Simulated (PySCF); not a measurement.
# UHF/aug-cc-pVDZ (density fitting with def2-universal-jkfit) run of C3H6NSi (SMILES [SiH2]CC1C=N1)

What is the vertical doublet–quartet gap of C3H6NSi at UHF/aug-cc-pVDZ (density fitting with def2-universal-jkfit)? 

Program for the calculation: PySCF 2.14.0.

2 further runs of the same task are left out: 2 set aside as unsound or not needed.

## 1. The system as given

The species is C3H6NSi (11 atoms), meant as a doublet with charge 0. SMILES: `[SiH2]CC1C=N1`. The shape is that of a GFN2-xTB optimisation. This is one conformer, not always the lowest.

Bond lengths: Si1–C2 1.903 Å, C2–C3 1.506 Å, C3–C4 1.449 Å, C3–N5 1.504 Å, C4–N5 1.254 Å, Si1–H6 1.456 Å, Si1–H7 1.458 Å, C2–H8 1.094 Å, C2–H9 1.092 Å, C3–H10 1.087 Å, C4–H11 1.064 Å. Some angles: Si1–C2–C3 112.0°, C2–C3–C4 121.8°, C2–C3–N5 119.5°, C4–C3–N5 50.2°, C3–C4–N5 67.2°, C3–N5–C4 62.6°, Si1–C2–H8 109.6°, Si1–C2–H9 110.4°, C3–C2–H8 108.8°, C3–C2–H9 109.2°.

## 2. The energy at UHF/aug-cc-pVDZ (density fitting with def2-universal-jkfit)

File job.py:

```python
from pyscf import gto, scf

mol = gto.M(
    atom='''
Si      -1.462420       1.202970       0.303760
C        0.167880       0.335170       0.762300
C        0.300230      -1.007450       0.092190
C        0.916670      -1.152790      -1.210740
N        1.666080      -1.519830      -0.274820
H       -1.638330       2.465270       1.008470
H       -1.652060       1.304490      -1.138700
H        1.014280       0.962170       0.465520
H        0.239550       0.205010       1.843910
H       -0.414460      -1.759840       0.414490
H        0.862590      -1.035180      -2.266370
''',
    verbose=4,
    charge=0,
    basis='aug-cc-pvdz',
    max_memory=1860,
    spin=1,
)

mf = scf.UHF(mol)
mf = mf.density_fit(auxbasis='def2-universal-jkfit')
mf.conv_tol = 1e-10
mf.kernel()
if not mf.converged:
    mf = mf.newton().run(mf.mo_coeff, mf.mo_occ)

e_tot = mf.e_tot
print(f'total energy: {e_tot:.8f} hartree')
```

Command:

```
$ OMP_NUM_THREADS=1 python job.py
```

What it wrote:

```text
PySCF version 2.14.0

[... 156 lines left out ...]
converged SCF energy = -460.371569959743  <S^2> = 0.76288806  2S+1 = 2.0128468
total energy: -460.37156996 hartree
```

It took 6.9 s on 1 thread of Intel Xeon 6975P-C (Granite Rapids), shared host; peak memory 0.27 GiB.

## 3. The quartet

File job.py:

```python
from pyscf import gto

system = gto.M(
    atom='''
Si  -1.462420   1.202970   0.303760
C    0.167880   0.335170   0.762300
C    0.300230  -1.007450   0.092190
C    0.916670  -1.152790  -1.210740
N    1.666080  -1.519830  -0.274820
H   -1.638330   2.465270   1.008470
H   -1.652060   1.304490  -1.138700
H    1.014280   0.962170   0.465520
H    0.239550   0.205010   1.843910
H   -0.414460  -1.759840   0.414490
H    0.862590  -1.035180  -2.266370
''',
    max_memory=1860,
    basis='aug-cc-pvdz',
    spin=3,
    verbose=3,
    charge=0,
)

calc0 = system.UHF()
calc0 = calc0.density_fit(auxbasis='def2-universal-jkfit')
calc0.conv_tol = 1e-10
calc0.kernel()
if not calc0.converged:
    calc0 = calc0.newton().run(calc0.mo_coeff, calc0.mo_occ)

etot = calc0.e_tot
print(f'total energy: {etot:.8f} hartree')
```

Command:

```
$ OMP_NUM_THREADS=1 python job.py
```

What it wrote:

```text
WARN: HOMO 0.0186443947774468 >= LUMO -0.228763994593948

converged SCF energy = -460.232155546128  <S^2> = 3.7917415  2S+1 = 4.0208166
total energy: -460.23215555 hartree
```

It took 6.9 s on 1 thread of Intel Xeon 6975P-C (Granite Rapids), shared host; peak memory 0.29 GiB.

## 4. Summary of results

Level: UHF/aug-cc-pVDZ (density fitting with def2-universal-jkfit).

| quantity | value |
| --- | --- |
| doublet: total energy | -460.37157 Eh |
| doublet: dipole moment | 1.83 D |
| doublet: HOMO energy (highest over α and β) | -8.67 eV |
| doublet: LUMO energy (lowest over α and β) | 0.80 eV |
| doublet: ⟨S²⟩ | 0.763 |
| quartet: total energy | -460.23216 Eh |
| quartet: dipole moment | 1.72 D |
| quartet: HOMO energy (highest over α and β) | -6.75 eV |
| quartet: LUMO energy (lowest over α and β) | -0.06 eV |
| quartet: ⟨S²⟩ | 3.792 |
| vertical energy of the quartet above the doublet | 3.794 eV |

**Reading.** At this shape the quartet lies 3.79 eV (87 kcal/mol) above the doublet.
